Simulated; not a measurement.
# ErSi2: a trial structure relaxed, part 2 of 2

The task: take a trial cell of ErSi2 to zero force and stress.

DFT PBE, scalar-relativistic, plane waves, PAW; 4f electrons in the core of a trivalent norm-conserving potential. The steps go on from the part before.

**4. Relaxation on the finer mesh**

The end of the coarse run is made exact in the group found at a tolerance of 0.06 Å and reduced to its primitive cell.

Input file input.yaml:

```yaml
crystal:
  lattice:
    - [4.067177802, 0.0, 0.0]
    - [-2.033588901, 3.5222792982, 0.0]
    - [0.0, 0.0, 3.9060892888]
  atoms:
    - { symbol: Er, position: [0.0, 0.0, 0.0] }
    - { symbol: Si, position: [0.3333333333, 0.6666666667, 0.5] }
    - { symbol: Si, position: [0.6666666667, 0.3333333333, 0.5] }
basis:
  ecutwfc: 770
kpoints:
  mp_grid: { grid: [12, 12, 12] }
hamiltonian:
  xc: pbe
  pseudopotentials:
    kind: paw
    paw: { Er: "pseudopotentials/pbe/nc/lanthanide_3plus/Er.nc.paw" }
scf:
  occupations: { method: gaussian, width: 0.1 }
output:
  forces: true
  stress: true
  eigenvalues: true
  write_density: true
  write_potential: true
  elf: true
  volumetric_format: npy
relax:
  adjacent_minimum: "off"
  f_tol: 0.01
  max_steps: 80
  cell: { stress_tol: 0.05 }
```

Launch:

```console
$ dft run input.yaml --threads 1 --pin off --max-ram 2560MiB --backend cpu --events-out ev --progress --plain --runs-dir out
```

Standard output (excerpt; [...] marks lines left out):

```text
Warning: RAYON_NUM_THREADS=1 ignored (pool sized by the plan → 1); use --threads N
Er: read from a norm-conserving record beside PAW files; such a site has no one-centre terms, and under a hybrid no exact exchange with its core (scaled_semilocal), whatever hamiltonian.pseudopotentials.frozen_core_exchange says
[...]
Pseudopotentials: kind: paw
Pseudopotential: Er, nc, valence charge 11, recommended cutoff 761.918815 eV (normal), <dir>
Pseudopotential: Si, paw, valence charge 4, recommended cutoff 420 eV (normal), Si.paw
Functional definition: PBE
[...]
Crystal: 3 atoms, lattice volume = 55.958 Å³
Basis set: ecut = 770 eV, 2687 PW (Γ), exchange–correlation on 80×80×72 points (8 copies of the dense FFT grid, shifted against one another)
Bands: 14, of which v1, the nominal top of the filled ones, is band 10 counted from 1 (9 counted from 0)
Symmetry: 24 space group operations
[...]
        0.000000       0.000000      -0.003758
  P = ⅓ Tr σ = -0.0011 GPa (-0.011 kbar)
--- Band table (eV; the first three rows and the last of 133) ---
  k-point 0: bands = ["-39.7277", "-13.5570", "-13.5570", "-13.5292", "-1.0473", "7.6816", "7.6816", "9.2573", "9.8356", "9.8488", "12.2292", "12.2292", "14.0604", "14.0604"]
[...]
--- Relaxed structure (4 steps of the walk, 4 accepted, 1 SCFs on fresh bases) ---
  F+E_penalty+E_count = -2501.45719220 eV   max|allowed force component| = 1.665e-16 eV/Å   (the final SCF, on the basis selected at the relaxed cell)
  cell:  # Å, volume = 56.1721 Å³
    - [4.090601514395414, 1.52911695096876e-32, 1.4335471415332125e-33]
    - [-2.045300757197707, 3.5425648282255247, -8.941290339223675e-34]
    - [1.3767687096962225e-33, -1.966812442423175e-34, 3.8762872074228465]
  atoms:
    - { symbol: Er, position: [8.409156118346483e-34, 2.612417843894443e-34, -3.2944368572595385e-83] }
    - { symbol: Si, position: [0.33333333333333326, 0.6666666666666665, 0.49999999999999994] }
    - { symbol: Si, position: [0.6666666666666665, 0.33333333333333326, 0.49999999999999994] }
```

Wall time 2.8 min (1 thread of Intel Xeon at 2.50GHz (Skylake/Cascade Lake), shared host); peak memory 0.55 GiB.

Step by step:

| step | energy from step 1 (eV/cell) | largest force component (eV/Å) | pressure (GPa) | volume (Å³) |
| --- | --- | --- | --- | --- |
| 1 | 0.0000 | 0.0000 | 0.47 | 55.96 |
| 2 | -0.0018 | 0.0000 | 0.42 | 55.94 |
| 3 | -0.0022 | 0.0000 | -0.13 | 56.26 |
| 4 | -0.0023 | 0.0000 | 0.00 | 56.17 |
| 5 | -0.0023 | 0.0000 | 0.00 | 56.17 |

Step 1 is the start. Step 5 repeats the geometry before it on a plane-wave basis chosen anew for that cell, so its energy need not be comparable with the rows above.

|  | before | after | change |
| --- | --- | --- | --- |
| a (Å) | 4.067 | 4.091 | +0.6 % |
| b (Å) | 4.067 | 4.091 | +0.6 % |
| c (Å) | 3.906 | 3.876 | -0.8 % |
| volume (Å³/atom) | 18.65 | 18.72 | +0.4 % |
| shortest distance (Å) | 2.348 | 2.362 | +0.6 % |
| space group (0.01 Å) | P6/mmm | P6/mmm | same |

The run keeps the 24 symmetry operations of the start, so it could not have lowered the symmetry.

Density in a lattice plane of the grid's cell (edges 4.09 and 4.09 Å, at 0.500 of the third edge), which holds Si.

Ten even steps from '0' (0.06 e/Å³) to '9' (0.48 e/Å³):
```
011123456899998653221110
111234568999987643221111
112345678888887643221111
223456776556777643222112
344677642224677644322222
456776310024677654433334
678875200136887665555555
889974211368998777666777
999975434689999887777889
999986667899999876668999
998877778899998643457999
877766677789986311247998
655555556678863100257887
443333445677642001367765
322222344677642224677644
221122234677765567765432
111112234678888887654321
111112234678999986543211
001112235689999865432111
001112345789998754321110
```
Columns run along the first of these edges and rows up along the second, over one cell in 24 and 20 even steps from the bottom left corner. Atoms in the plane (fractional): Si at (0.33, 0.67), Si at (0.67, 0.33).

ELF in the same plane.

Ten even steps from ' ' (0.24) to '@' (0.78):
```
      ..::==++**%%@@@@@@@@@@%%##**++--::..      
  ....::==++**##%%%%%%@@%%%%%%##**==--::..      
..::--==++**####**********######**==--::........
::--==++****++==::::::::--++**##**++----::::::::
==++**##**++::          ::++####**++==----------
**######**--  ..--::  ..--**####****++++++++++++
##%%%%##++::  ::==::..--**%%%%%%####**********##
@@@@@@##==..  ......--**%%@@@@%%%%##########%%%%
@@@@@@##==::    ..==**%%@@@@@@@@%%**++++**%%@@@@
@@@@@@##++--::--++##@@@@@@@@@@##++--::--++##@@@@
@@@@@@%%**++++**%%@@@@@@@@%%**==..    ::==##@@@@
@@%%%%##########%%%%@@@@%%**--......  ..==##@@@@
####**********####%%%%%%**--..::==::  ::++##%%%%
**++++++++++++****####**--..  ::--..  --**######
==----------==++**####++::          ::++**##**++
::::::::::----++**##**++--::::::::==++****++==--
..........::--==**######**********####**++==--::
        ..::--==**##%%%%%%@@%%%%%%##**++==::....
        ..::--++**##%%@@@@@@@@@@%%**++==::..    
      ....--==++##%%@@@@@@@@@@%%##++==--....    
```
Columns run along the first of these edges and rows up along the second, over one cell in 24 and 20 even steps from the bottom left corner. Atoms in the plane (fractional): Si at (0.33, 0.67), Si at (0.67, 0.33).

Both are smooth fields of the valence electrons: close to the nuclei they are not physical.

Maxima of ELF outside the ion cores: 0.81 beside Si, off the lines to its neighbours, 1.0 Å from Si; 0.78 on the Si–Si line, 1.0 Å from Si.

**5. Changed: xc r2scan, occupations.method tetrahedron, ecutwfc left out, width left out**

Input file input.yaml:

```yaml
crystal:
  lattice:
    - [4.0906015144, 0.0, 0.0]
    - [-2.0453007572, 3.5425648282, 0.0]
    - [0.0, 0.0, 3.8762872074]
  atoms:
    - { symbol: Er, position: [0.0, 0.0, 0.0] }
    - { symbol: Si, position: [0.3333333333, 0.6666666667, 0.5] }
    - { symbol: Si, position: [0.6666666667, 0.3333333333, 0.5] }
kpoints:
  mp_grid: { grid: [12, 12, 12] }
hamiltonian:
  xc: r2scan
  pseudopotentials:
    kind: paw
    paw: { Er: "pseudopotentials/pbe/nc/lanthanide_3plus/Er.nc.paw" }
scf:
  occupations: { method: tetrahedron }
output:
  forces: true
  eigenvalues: true
  stress: true
```

Launch:

```console
$ dft run input.yaml --threads 1 --pin off --max-ram 2560MiB --backend cpu --events-out ev --progress --plain --runs-dir out
```

Standard output (excerpt; [...] marks lines left out):

```text
Warning: output.forces, output.stress, relax.cell or npt_langevin: where a Kohn–Sham band that disperses or a degenerate level is filled in part under the method tetrahedron, the forces or the stress that this run publishes need not agree with its energy (scf.occupations.method in the [...]
Warning: RAYON_NUM_THREADS=1 ignored (pool sized by the plan → 1); use --threads N
Er: read from a norm-conserving record beside PAW files; such a site has no one-centre terms, and under a hybrid no exact exchange with its core (scaled_semilocal), whatever hamiltonian.pseudopotentials.frozen_core_exchange says
[...]
[... 2 set-up lines as earlier in the session ...]
Pseudopotential: Si, paw, valence charge 4, recommended cutoff 500 eV (meta_gga), Si.paw
Functional definition: r2SCAN
[...]
Crystal: 3 atoms, lattice volume = 56.172 Å³
Basis set: ecut = 761.918815 eV, 2663 PW (Γ), exchange–correlation on 160×160×144 points (64 copies of the dense FFT grid, shifted against one another)
[...]
SCF converged after 8 iterations
Stability not checked: this state was not tested for a lower state beside it, because cold or Methfessel-Paxton smearing, or corrected tetrahedra, fill the levels in a way that the test cannot read (fill_not_monotonic; see scf.lower_state_search)
Free energy (F): -2530.445280 eV
[...]
E sigma→0 (E₀):  -2530.445280 eV
Entropy (-TS):   -0.000007 eV (-0.002 meV/atom)
Fermi energy:    11.270544 eV
[...]
--- Forces (eV/Å), atoms counted from 1 ---
  atom   1  Er     0.00000000     0.00000000     0.00000000
  atom   2  Si    -0.00000000    -0.00000000    -0.00000000
  atom   3  Si    -0.00000000     0.00000000     0.00000000
[...]
--- Stress (GPa, compression-positive) ---
       -2.120392       0.000000      -0.000000
        0.000000      -2.120392      -0.000000
       -0.000000      -0.000000      -0.837329
  P = ⅓ Tr σ = -1.6927 GPa (-16.927 kbar)
--- Band table (eV; the first three rows and the last of 133) ---
  k-point 0: bands = ["-41.6745", "-14.6087", "-14.6087", "-14.5775", "-1.7469", "7.4713", "7.4713", "9.0175", "9.8818", "9.9175", "12.2218", "12.2218", "14.2340", "14.2340"]
[...]
```

It took 53 s on 1 thread of Intel Xeon at 2.50GHz (Skylake/Cascade Lake), shared host; peak memory 0.75 GiB.

```tsv
run	ending	energy change	pressure (GPa)	gap (eV)	force (eV/Å)	cycles	time
step 4	converged	-	0.0	0.00	0.00	-	2.8 min
variant	converged	not comparable	-1.7	0.00	0.00	8	53 s
```

After a change of functional the difference of the totals has no physical meaning; the pressure goes from 0.0 to -1.7 GPa. The smearing and cutoff changed too.

**6. Results**

What follows sums up all 2 parts. Changes of volume or cell count from the first structure of part 1.

```
                              quantity                                                                       value
symmetry at the end (tolerance 0.05 Å)                                                space group P6/mmm (No. 191)
                     conventional cell  a = 4.091 Å, b = 4.091 Å, c = 3.876 Å, α = 90.00°, β = 90.00°, γ = 120.00°
                                volume                                                               18.72 Å³/atom
              energy over the elements                                                               -0.48 eV/atom
                       gap on the mesh                                                                none (metal)
```

In words: The symmetry goes from space group P-3m1 (No. 164) to space group P6/mmm (No. 191), and the volume per atom grows by 8.2 % from the first guess. It lies below the elements, which doesn't yet make it stable: competing phases were not computed in this session. No finished test with a distortion of lower symmetry is shown, so the end may be a saddle point. Spin-orbit coupling is left out for Er. The lanthanide's 4f electrons sit in the core of its potential, so it is trivalent by construction and shows no f bands or moments.

